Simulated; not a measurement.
# KSc3: a trial structure relaxed, part 3 of 3

Where does KSc3 go from the start given, Ni3Sn (D0_19) type (P6_3/mmc, No. 194)?

DFT PBE, scalar-relativistic, plane waves, PAW. Earlier steps stand in the parts before.

## 4. The relaxation

File input.yaml:

```yaml
crystal:
  lattice:
    - [7.9872446577, 0.0, 0.0]
    - [-3.9936223289, 6.9171567798, 0.0]
    - [0.0, 0.0, 5.06915533]
  atoms:
    - { symbol: K, position: [0.3333333333, 0.6666666667, 0.25] }
    - { symbol: K, position: [0.6666666667, 0.3333333333, 0.75] }
    - { symbol: Sc, position: [0.8687891549, 0.7375783098, 0.25] }
    - { symbol: Sc, position: [0.1312108451, 0.8687891549, 0.75] }
    - { symbol: Sc, position: [0.2624216902, 0.1312108451, 0.25] }
    - { symbol: Sc, position: [0.1312108451, 0.2624216902, 0.75] }
    - { symbol: Sc, position: [0.8687891549, 0.1312108451, 0.25] }
    - { symbol: Sc, position: [0.7375783098, 0.8687891549, 0.75] }
basis:
  ecutwfc: 420
kpoints:
  mp_grid: { grid: [6, 6, 8] }
hamiltonian:
  xc: pbe
scf:
  occupations: { method: gaussian, width: 0.1 }
output:
  forces: true
  stress: true
  eigenvalues: true
relax:
  adjacent_minimum: "off"
  f_tol: 0.01
  max_steps: 80
  cell: { stress_tol: 0.05 }
```

The run is started by

```sh
> dft run input.yaml --threads 1 --pin off --max-ram 2560MiB --backend cpu --events-out ev --progress --plain --runs-dir out
```

The log of the run:

```text
Warning: RAYON_NUM_THREADS=1 ignored (pool sized by the plan → 1); use --threads N
Engine: dft, x86_64-unknown-linux-gnu
Pseudopotentials: kind: paw
Pseudopotential: K, paw, valence charge 9, recommended cutoff 420 eV (normal), K.paw
Pseudopotential: Sc, paw, valence charge 11, recommended cutoff 420 eV (normal), Sc.paw
Functional definition: PBE
  parameter kappa = 0.804
  parameter beta = 0.06672455060314922
  exchange = pbe_x(kappa = kappa, mu = beta*pi^2/3)
  correlation = pbe_c(beta = beta)
Crystal: 8 atoms, lattice volume = 280.066 Å³
Basis set: ecut = 420 eV, 5471 PW (Γ), exchange–correlation on 108×108×72 points (8 copies of the dense FFT grid, shifted against one another)
Bands: 51, of which v1, the nominal top of the filled ones, is band 42 counted from 1 (41 counted from 0)
Symmetry: 24 space group operations
Space group: P63/mmc (ITA 194), of the structure as read, at distance tolerance 6.5e-5 Å
k-points: 35 of 288
Non-local potential: K, projectors of the file, l = 0: 3, l = 1: 2, l = 2: 2
Non-local potential: Sc, projectors of the file, l = 0: 3, l = 1: 2, l = 2: 3, l = 3: 1
PAW form: soft (Blöchl's): semilocal exchange-correlation on the pseudo side does not see the compensation charge
PAW one-centre angular grid: K, 110 points (default); XC on 64 Gauss nodes
PAW one-centre angular grid: Sc, 590 points (default); XC on 64 Gauss nodes
Initial density: superposition of atomic densities (neutral atoms: chi_scale 0, normalization atom), corrected by the library's trained network
Initial wavefunctions: pseudopotential atomic-orbital guess
Functional: x = pbe(κ = 0.804, μ = 0.2195149727645171), c = pbe(β = 0.06672455060314922)
SCF iter   1: F=—  HF=-15885.697683 eV  |F-HF|=—  |Δ(HF+E_count)|=         —  Δρ=4.33e-3  dr2=3.68e-2  ethr=1.77e-3  ⟨swp⟩=8.8  Hψ=8069  notcnv=0
preconditioner: auto → Kerker (q_TF=auto, 2.232 Å⁻¹)  [metal: Δε(μ)=0.017 eV  Ē_g=1.742 eV  σ=0.100 eV  W_gap=0.10  n_scr=56 (ndim 8)  ℏωp=9.9 eV  f_vac=0.000  D(μ)=10.61/eV (n_scr^D=70)]
SCF iter   2: F=—  HF=-15885.701948 eV  |F-HF|=—  |Δ(HF+E_count)|=   4.27e-3  Δρ=2.59e-3  dr2=1.43e-2  ethr=4.39e-5  ⟨swp⟩=1.9  Hψ=2198  notcnv=0
SCF iter   3: F=—  HF=-15885.705037 eV  |F-HF|=—  |Δ(HF+E_count)|=   3.09e-3  Δρ=4.16e-4  dr2=7.12e-4  ethr=1.71e-5  ⟨swp⟩=2.0  Hψ=2106  notcnv=0
SCF iter   4: F=—  HF=-15885.705134 eV  |F-HF|=—  |Δ(HF+E_count)|=   9.68e-5  Δρ=1.27e-4  dr2=6.92e-5  ethr=8.48e-7  ⟨swp⟩=2.0  Hψ=2114  notcnv=0
SCF iter   5: F=—  HF=-15885.705284 eV  |F-HF|=—  |Δ(HF+E_count)|=   1.50e-4  Δρ=3.76e-5  dr2=7.00e-6  ethr=8.24e-8  ⟨swp⟩=3.0  Hψ=3113  notcnv=0
SCF iter   6: F=—  HF=-15885.705284 eV  |F-HF|=—  |Δ(HF+E_count)|=   4.96e-7  Δρ=1.17e-5  dr2=7.90e-7  ethr=8.33e-9  ⟨swp⟩=2.3  Hψ=2328  notcnv=0
SCF iter   7: F=-15885.705284 eV  HF=-15885.705284 eV  |F-HF|=2.64e-9  |Δ(HF+E_count)|=   8.52e-8  Δρ=4.05e-6  dr2=7.21e-8  ethr=1.19e-10  ⟨swp⟩=11.8  Hψ=7146  notcnv=0
SCF 1 converged in 7 iterations: F = -15885.705284 eV  dr2 = 7.21e-8
relax step   1: F+E_penalty+E_count = -15885.70528370 eV  Δ(F+E_penalty+E_count) = +0.000e0 eV  max|allowed force component| = 3.776e-2 eV/Å  Δτ_max = 0.0000 Å  P = +0.028 GPa  Ω = 280.066 Å³  (7 SCF iters, dr2 threshold 1.00e-7 eV, accepted)
Crystal: 8 atoms, lattice volume = 280.675 Å³
Initial density: handed on by an earlier stage of this run
Initial wavefunctions: those handed on with the density
iter 1 solved again at ethr=2.59e-6 eV; its pass at ethr=3.10e-3 eV (dr2=2.18e-3 eV) is discarded
SCF iter   1: F=—  HF=-15885.706479 eV  |F-HF|=—  |Δ(HF+E_count)|=         —  Δρ=5.10e-4  dr2=2.45e-3  ethr=2.59e-6  ⟨swp⟩=2.9  Hψ=7762  notcnv=0
preconditioner: auto → Kerker (q_TF=auto, 2.231 Å⁻¹)  [metal: Δε(μ)=0.022 eV  Ē_g=1.745 eV  σ=0.100 eV  W_gap=0.13  n_scr=56 (ndim 8)  ℏωp=9.9 eV  f_vac=0.000  D(μ)=10.55/eV (n_scr^D=70)]
SCF iter   2: F=—  HF=-15885.706222 eV  |F-HF|=—  |Δ(HF+E_count)|=   2.58e-4  Δρ=2.26e-4  dr2=7.39e-4  ethr=2.59e-6  ⟨swp⟩=1.5  Hψ=1847  notcnv=0
SCF iter   3: F=—  HF=-15885.706109 eV  |F-HF|=—  |Δ(HF+E_count)|=   1.12e-4  Δρ=5.27e-5  dr2=3.62e-5  ethr=8.80e-7  ⟨swp⟩=2.0  Hψ=2127  notcnv=0
SCF iter   4: F=—  HF=-15885.706247 eV  |F-HF|=—  |Δ(HF+E_count)|=   1.38e-4  Δρ=1.95e-5  dr2=1.37e-6  ethr=4.30e-8  ⟨swp⟩=2.0  Hψ=2140  notcnv=0
SCF iter   5: F=—  HF=-15885.706247 eV  |F-HF|=—  |Δ(HF+E_count)|=   3.44e-8  Δρ=5.22e-6  dr2=1.46e-7  ethr=1.63e-9  ⟨swp⟩=2.8  Hψ=3154  notcnv=0
SCF iter   6: F=-15885.706247 eV  HF=-15885.706247 eV  |F-HF|=4.50e-9  |Δ(HF+E_count)|=   3.55e-9  Δρ=1.92e-6  dr2=1.86e-8  ethr=1.06e-10  ⟨swp⟩=5.1  Hψ=5431  notcnv=0
SCF 2 converged in 6 iterations: F = -15885.706247 eV  dr2 = 1.86e-8
relax step   2: F+E_penalty+E_count = -15885.70624662 eV  Δ(F+E_penalty+E_count) = -9.629e-4 eV  max|allowed force component| = 1.045e-2 eV/Å  Δτ_max = 0.0076 Å  P = +0.087 GPa  Ω = 280.675 Å³  energy of the carried Pulay correction = -5.764e-5 eV  (6 SCF iters, dr2 threshold 8.91e-8 eV, accepted)
Crystal: 8 atoms, lattice volume = 281.510 Å³
Basis set: ecut = 420 eV, 5519 PW (Γ), exchange–correlation on 108×108×72 points (8 copies of the dense FFT grid, shifted against one another)
iter 1 solved again at ethr=2.44e-7 eV; its pass at ethr=3.10e-3 eV (dr2=2.05e-4 eV) is discarded
SCF iter   1: F=—  HF=-15885.706333 eV  |F-HF|=—  |Δ(HF+E_count)|=         —  Δρ=9.40e-5  dr2=1.73e-4  ethr=2.44e-7  ⟨swp⟩=2.0  Hψ=7445  notcnv=0
preconditioner: auto → Kerker (q_TF=auto, 2.230 Å⁻¹)  [metal: Δε(μ)=0.026 eV  Ē_g=1.743 eV  σ=0.100 eV  W_gap=0.14  n_scr=56 (ndim 8)  ℏωp=9.9 eV  f_vac=0.000  D(μ)=10.56/eV (n_scr^D=70)]
SCF iter   2: F=—  HF=-15885.706327 eV  |F-HF|=—  |Δ(HF+E_count)|=   6.43e-6  Δρ=5.94e-5  dr2=7.76e-5  ethr=2.06e-7  ⟨swp⟩=1.1  Hψ=1787  notcnv=0
SCF iter   3: F=—  HF=-15885.706231 eV  |F-HF|=—  |Δ(HF+E_count)|=   9.55e-5  Δρ=1.25e-5  dr2=6.98e-7  ethr=9.24e-8  ⟨swp⟩=2.0  Hψ=2140  notcnv=0
SCF iter   4: F=—  HF=-15885.706454 eV  |F-HF|=—  |Δ(HF+E_count)|=   2.23e-4  Δρ=4.49e-6  dr2=1.30e-7  ethr=8.31e-10  ⟨swp⟩=3.0  Hψ=3127  notcnv=0
iter 5 did not close the SCF: its close was put off for the readings that it lacked (scf_convergence_deferred on its scf_iter line)
SCF iter   5: F=-15885.706454 eV  HF=-15885.706454 eV  |F-HF|=7.28e-9  |Δ(HF+E_count)|=   2.13e-8  Δρ=1.48e-6  dr2=1.49e-8  ethr=1.55e-10  ⟨swp⟩=2.0  Hψ=2107  notcnv=0
SCF iter   6: F=-15885.706454 eV  HF=-15885.706454 eV  |F-HF|=5.33e-10  |Δ(HF+E_count)|=   2.95e-9  Δρ=5.23e-7  dr2=1.28e-9  ethr=1.78e-11  ⟨swp⟩=2.1  Hψ=5934  notcnv=0
SCF 3 converged in 6 iterations: F = -15885.706454 eV  dr2 = 1.28e-9
relax step   3: F+E_penalty+E_count = -15885.70645398 eV  Δ(F+E_penalty+E_count) = -2.074e-4 eV  max|allowed force component| = 6.250e-4 eV/Å  Δτ_max = 0.0009 Å  P = +0.026 GPa  Ω = 281.510 Å³  energy of the carried Pulay correction = -1.363e-4 eV  (6 SCF iters, dr2 threshold 2.32e-8 eV, accepted)
Initial wavefunctions: pseudopotential atomic-orbital guess (no wavefunctions were taken with the density)
iter 1 solved again at ethr=2.41e-6 eV; its pass at ethr=3.10e-3 eV (dr2=2.02e-3 eV) is discarded
SCF iter   1: F=—  HF=-15885.706441 eV  |F-HF|=—  |Δ(HF+E_count)|=         —  Δρ=6.27e-6  dr2=2.81e-8  ethr=2.41e-6  ⟨swp⟩=4.0  Hψ=11497  notcnv=0
eigensolver tolerance schedule: the retry pair's looser diagonalisation over-reported the residual by 71918.09 of it (diagonalisation noise at an unbounded share of the residual, at the tolerance the schedule requests for it); recorded, not acted on — ethr = c·dr2/N_el stays at c = 1.0e-1
preconditioner: auto → Kerker (q_TF=auto, 2.230 Å⁻¹)  [metal: Δε(μ)=0.025 eV  Ē_g=1.743 eV  σ=0.100 eV  W_gap=0.14  n_scr=56 (ndim 8)  ℏωp=9.9 eV  f_vac=0.000  D(μ)=10.56/eV (n_scr^D=70)]
SCF iter   2: F=—  HF=-15885.706586 eV  |F-HF|=—  |Δ(HF+E_count)|=   1.45e-4  Δρ=4.08e-6  dr2=9.53e-9  ethr=3.35e-11  ⟨swp⟩=4.4  Hψ=5106  notcnv=0
SCF iter   3: F=—  HF=-15885.706587 eV  |F-HF|=—  |Δ(HF+E_count)|=   6.46e-8  Δρ=2.07e-6  dr2=2.65e-9  ethr=1.13e-11  ⟨swp⟩=3.0  Hψ=3366  notcnv=0
SCF iter   4: F=—  HF=-15885.706587 eV  |F-HF|=—  |Δ(HF+E_count)|=   2.25e-8  Δρ=1.85e-7  dr2=1.92e-10  ethr=3.15e-12  ⟨swp⟩=3.0  Hψ=3424  notcnv=0
iter 5 did not close the SCF: its close was put off for the readings that it lacked (scf_convergence_deferred on its scf_iter line)
SCF iter   5: F=-15885.706587 eV  HF=-15885.706587 eV  |F-HF|=9.09e-12  |Δ(HF+E_count)|=  5.46e-12  Δρ=6.10e-8  dr2=2.65e-11  ethr=1.00e-12  ⟨swp⟩=1.0  Hψ=1785  notcnv=0
iter 6 did not close the SCF: its close was put off for the readings that it lacked (scf_convergence_deferred on its scf_iter line)
SCF iter   6: F=-15885.706587 eV  HF=-15885.706587 eV  |F-HF|=0.00e0  |Δ(HF+E_count)|=  1.82e-12  Δρ=1.86e-8  dr2=2.03e-12  ethr=1.00e-12  ⟨swp⟩=1.0  Hψ=1785  notcnv=0
iter 7 did not close the SCF: its close was put off for the readings that it lacked (scf_convergence_deferred on its scf_iter line)
SCF iter   7: F=-15885.706587 eV  HF=-15885.706587 eV  |F-HF|=3.64e-12  |Δ(HF+E_count)|=  1.82e-12  Δρ=5.12e-9  dr2=3.07e-13  ethr=1.00e-12  ⟨swp⟩=1.0  Hψ=1785  notcnv=0
iter 8 did not close the SCF: its close was put off for the readings that it lacked (scf_convergence_deferred on its scf_iter line)
SCF iter   8: F=-15885.706587 eV  HF=-15885.706587 eV  |F-HF|=0.00e0  |Δ(HF+E_count)|=  1.82e-12  Δρ=5.16e-9  dr2=7.56e-14  ethr=1.00e-12  ⟨swp⟩=1.0  Hψ=1785  notcnv=0
SCF iter   9: F=-15885.706587 eV  HF=-15885.706587 eV  |F-HF|=0.00e0  |Δ(HF+E_count)|=    0.00e0  Δρ=3.14e-9  dr2=3.32e-14  ethr=1.00e-12  ⟨swp⟩=2.1  Hψ=3846  notcnv=0
SCF 4 converged in 9 iterations: F = -15885.706587 eV  dr2 = 3.32e-14
relax step   4: F+E_penalty+E_count = -15885.70658653 eV  Δ(F+E_penalty+E_count) = -1.325e-4 eV  max|allowed force component| = 6.238e-4 eV/Å  Δτ_max = 0.0000 Å  P = +0.026 GPa  Ω = 281.510 Å³  stress off target by 3.44e-2 GPa  SCF on the basis re-selected at this cell (its energy is not comparable with the rows above)  (9 SCF iters)
basis re-selected at this cell: Δ(F+E_penalty+E_count) = -1.325e-4 eV, ΔP = -0.000 GPa vs the last step (what re-selecting the basis moved, of the pressure what is left beyond the Pulay correction that the steps carried, after the strain that the cell walked since its last selection, with what the two solves' SCF thresholds leave and, on support functions, any second-order correction that the steps lacked; it is no measure of the basis error at this ecutwfc). This SCF's stress stands 3.44e-2 GPa from its target on what of the cell is left free (relax.cell.stress_tol is 5.00e-2 GPa) and its largest allowed force component is 6.24e-4 eV/Å (relax.f_tol is 1.00e-2 eV/Å): within both
SCF converged after 9 iterations
Free energy (F): -15885.706587 eV
Harris-Foulkes:  -15885.706587 eV  (|F-HF|=0.00e0)
Internal energy: -15885.653762 eV  (E = F + TS)
E sigma→0 (E₀):  -15885.680174 eV
Entropy (-TS):   -0.052824 eV (-6.603 meV/atom)
Fermi energy:    5.694015 eV
--- Per-component energies (eV) ---
  E_band       = -1457.715669
  E_kinetic    = 2063.550494
  E_local      = -8200.988758  (includes V_loc(G=0)·N_el)
  E_nonlocal   = 532.507507
  E_hartree    = 2999.352689
  E_xc         = -888.489229
  E_vxc        = -1094.269373  (∫ρ·V_xc dr)
  E_paw        = -7298.591269  (= ΣΔE_a)
  E_vpaw       = -757.220954  (= ΣTr[D̂ρ^β])
  E_aug_tail   = 0.000050  (compensation charges beyond the density's cutoff)
  E_ewald      = -5092.995245
  E_smearing   = -0.052824  (= −TS)
  E_closure    = -0.000000  (closes the sum)
  Σ components = -15885.706587   (vs F -15885.706587, Δ=0.00e0)
--- Forces (eV/Å), atoms counted from 1 ---
  atom   1  K      0.00000000    -0.00000000     0.00000000
  atom   2  K     -0.00000000     0.00000000     0.00000000
  atom   3  Sc     0.00000000    -0.00062378     0.00000000
  atom   4  Sc     0.00054021    -0.00031189     0.00000000
  atom   5  Sc     0.00054021     0.00031189     0.00000000
  atom   6  Sc    -0.00000000     0.00062378     0.00000000
  atom   7  Sc    -0.00054021     0.00031189     0.00000000
  atom   8  Sc    -0.00054021    -0.00031189     0.00000000
  max |Σ_I F_I| component: 3.47e-18 eV/Å
--- Stress (GPa, compression-positive) ---
        0.034389      -0.000000       0.000000
       -0.000000       0.034389       0.000000
        0.000000       0.000000       0.007881
  P = ⅓ Tr σ = 0.0256 GPa (0.256 kbar)
--- Band table (eV; the first three rows and the last of 35) ---
  k-point 0: bands = ["-44.1424", "-44.1021", "-44.1021", "-44.0753", "-44.0689", "-44.0689", "-24.9384", "-24.9375", "-22.9124", "-22.9084", "-22.8115", "-22.8055", "-22.8055", "-22.7896", "-22.7896", "-22.7876", "-22.7876", "-22.7584", "-22.6601", "-22.6601", "-22.6512", "-22.6512", "-22.6201", "-22.5970", "-22.5970", "-22.5213", "-8.5234", "-8.5163", "-8.4536", "-8.4536", "-8.4396", "-8.4396", "1.5370", "3.9195", "3.9195", "4.6407", "4.8562", "4.8776", "5.2035", "5.2833", "5.2833", "5.3400", "5.3400", "5.5841", "5.9957", "5.9957", "6.2723", "6.7500", "6.7500", "6.9294", "6.9294"]
  k-point 1: bands = ["-44.1399", "-44.1008", "-44.1008", "-44.0779", "-44.0701", "-44.0701", "-24.9383", "-24.9375", "-22.9087", "-22.9075", "-22.8427", "-22.8427", "-22.8043", "-22.7980", "-22.7980", "-22.7532", "-22.7433", "-22.7433", "-22.6607", "-22.6607", "-22.6576", "-22.6576", "-22.6254", "-22.5885", "-22.5885", "-22.5337", "-8.5264", "-8.5199", "-8.4528", "-8.4528", "-8.4398", "-8.4398", "1.6453", "3.9821", "3.9821", "4.6441", "4.6769", "4.8530", "5.2952", "5.2952", "5.3634", "5.3634", "5.4025", "5.6440", "6.0152", "6.0152", "6.3431", "6.7304", "6.7304", "6.8639", "6.8639"]
  k-point 2: bands = ["-44.1326", "-44.0972", "-44.0972", "-44.0852", "-44.0737", "-44.0737", "-24.9380", "-24.9374", "-22.9051", "-22.9018", "-22.8720", "-22.8720", "-22.8241", "-22.8241", "-22.7801", "-22.7384", "-22.6882", "-22.6882", "-22.6653", "-22.6653", "-22.6625", "-22.6625", "-22.6406", "-22.5782", "-22.5782", "-22.5689", "-8.5334", "-8.5286", "-8.4504", "-8.4504", "-8.4404", "-8.4404", "1.9618", "4.1627", "4.1627", "4.3123", "4.6516", "4.7862", "5.2203", "5.2203", "5.5220", "5.5220", "5.7404", "5.8028", "6.0496", "6.0496", "6.5510", "6.5671", "6.5671", "6.7217", "6.7217"]
  k-point 34: bands = ["-44.1089", "-44.1089", "-44.0855", "-44.0855", "-44.0855", "-44.0855", "-24.9375", "-24.9375", "-22.8981", "-22.8981", "-22.8758", "-22.8758", "-22.8757", "-22.8757", "-22.6902", "-22.6902", "-22.6800", "-22.6800", "-22.6683", "-22.6683", "-22.6675", "-22.6675", "-22.6013", "-22.6013", "-22.6012", "-22.6012", "-8.5425", "-8.5425", "-8.4451", "-8.4451", "-8.4442", "-8.4442", "3.4239", "3.4239", "4.3557", "4.3557", "4.5759", "4.5759", "5.2528", "5.2528", "5.4725", "5.4725", "5.9659", "5.9659", "6.2149", "6.2149", "6.2589", "6.2589", "6.3867", "6.3867", "6.5303"]
--- Relaxed structure (3 steps of the walk, 3 accepted, 1 SCFs on fresh bases) ---
  F+E_penalty+E_count = -15885.70658653 eV   max|allowed force component| = 6.238e-4 eV/Å   (the final SCF, on the basis selected at the relaxed cell)
  cell:  # Å, volume = 281.5095 Å³
    - [7.997152404649326, 2.8903456552785613e-11, 0.0]
    - [-3.9985762023496942, 6.925737140347675, 0.0]
    - [0.0, 0.0, 5.0826680713021934]
  atoms:
    - { symbol: K, position: [0.3333333333333333, 0.6666666666666669, 0.24999999999999994] }
    - { symbol: K, position: [0.6666666666666667, 0.3333333333333333, 0.7499999999999998] }
    - { symbol: Sc, position: [0.869402092595932, 0.7388041851918642, 0.24999999999999994] }
    - { symbol: Sc, position: [0.13059790740406796, 0.869402092595932, 0.7499999999999998] }
    - { symbol: Sc, position: [0.261195814808136, 0.13059790740406801, 0.24999999999999994] }
    - { symbol: Sc, position: [0.13059790740406801, 0.26119581480813603, 0.7499999999999998] }
    - { symbol: Sc, position: [0.869402092595932, 0.13059790740406801, 0.24999999999999994] }
    - { symbol: Sc, position: [0.7388041851918641, 0.8694020925959322, 0.7499999999999998] }
```

Wall time 68 s (1 thread of Intel Xeon 6975P-C (Granite Rapids), shared host); peak memory 0.76 GiB.

Relaxation path:

| step | E - E(step 1) (eV/cell) | largest force component (eV/Å) | pressure (GPa) | volume (Å³) |
| --- | --- | --- | --- | --- |
| 1 | 0.0000 | 0.0378 | 0.03 | 280.07 |
| 2 | -0.0010 | 0.0105 | 0.09 | 280.67 |
| 3 | -0.0012 | 0.0006 | 0.03 | 281.51 |
| 4 | -0.0013 | 0.0006 | 0.03 | 281.51 |

Step 1 is the start. Step 4 repeats the geometry before it on a plane-wave basis chosen anew for that cell, so its energy need not be comparable with the rows above.

|  | before | after | change |
| --- | --- | --- | --- |
| a (Å) | 7.987 | 7.997 | +0.1 % |
| b (Å) | 7.987 | 7.997 | +0.1 % |
| c (Å) | 5.069 | 5.083 | +0.3 % |
| volume (Å³/atom) | 35.01 | 35.19 | +0.5 % |
| shortest distance (Å) | 3.118 | 3.119 | +0.1 % |
| space group (0.01 Å) | P6_3/mmc | P6_3/mmc | same |

Forces and stress were held to the start's 24 operations: a distortion of lower symmetry was not tested.

## 5. Results

The summary covers parts 1 to 3. Changes of volume or cell count from the first structure of part 1.

Formation energies count from the elements, computed with the same settings in runs not shown here.

| quantity | value |
| --- | --- |
| cell | a = 7.997 Å, b = 7.997 Å, c = 5.083 Å, α = 90.00°, β = 90.00°, γ = 120.00° |
| space group | P6_3/mmc (No. 194) |
| volume | 35.19 Å³/atom |
| gap on the mesh | none (metal) |
| formation energy from the elements | +0.594 eV/atom |

In words: The space group stayed P6_3/mmc, and from the first guess the volume went from 23.98 to 35.19 Å³/atom. The formation energy of +0.59 eV/atom is positive, so the elements lie lower than this structure; another structure of the compound can lie lower.
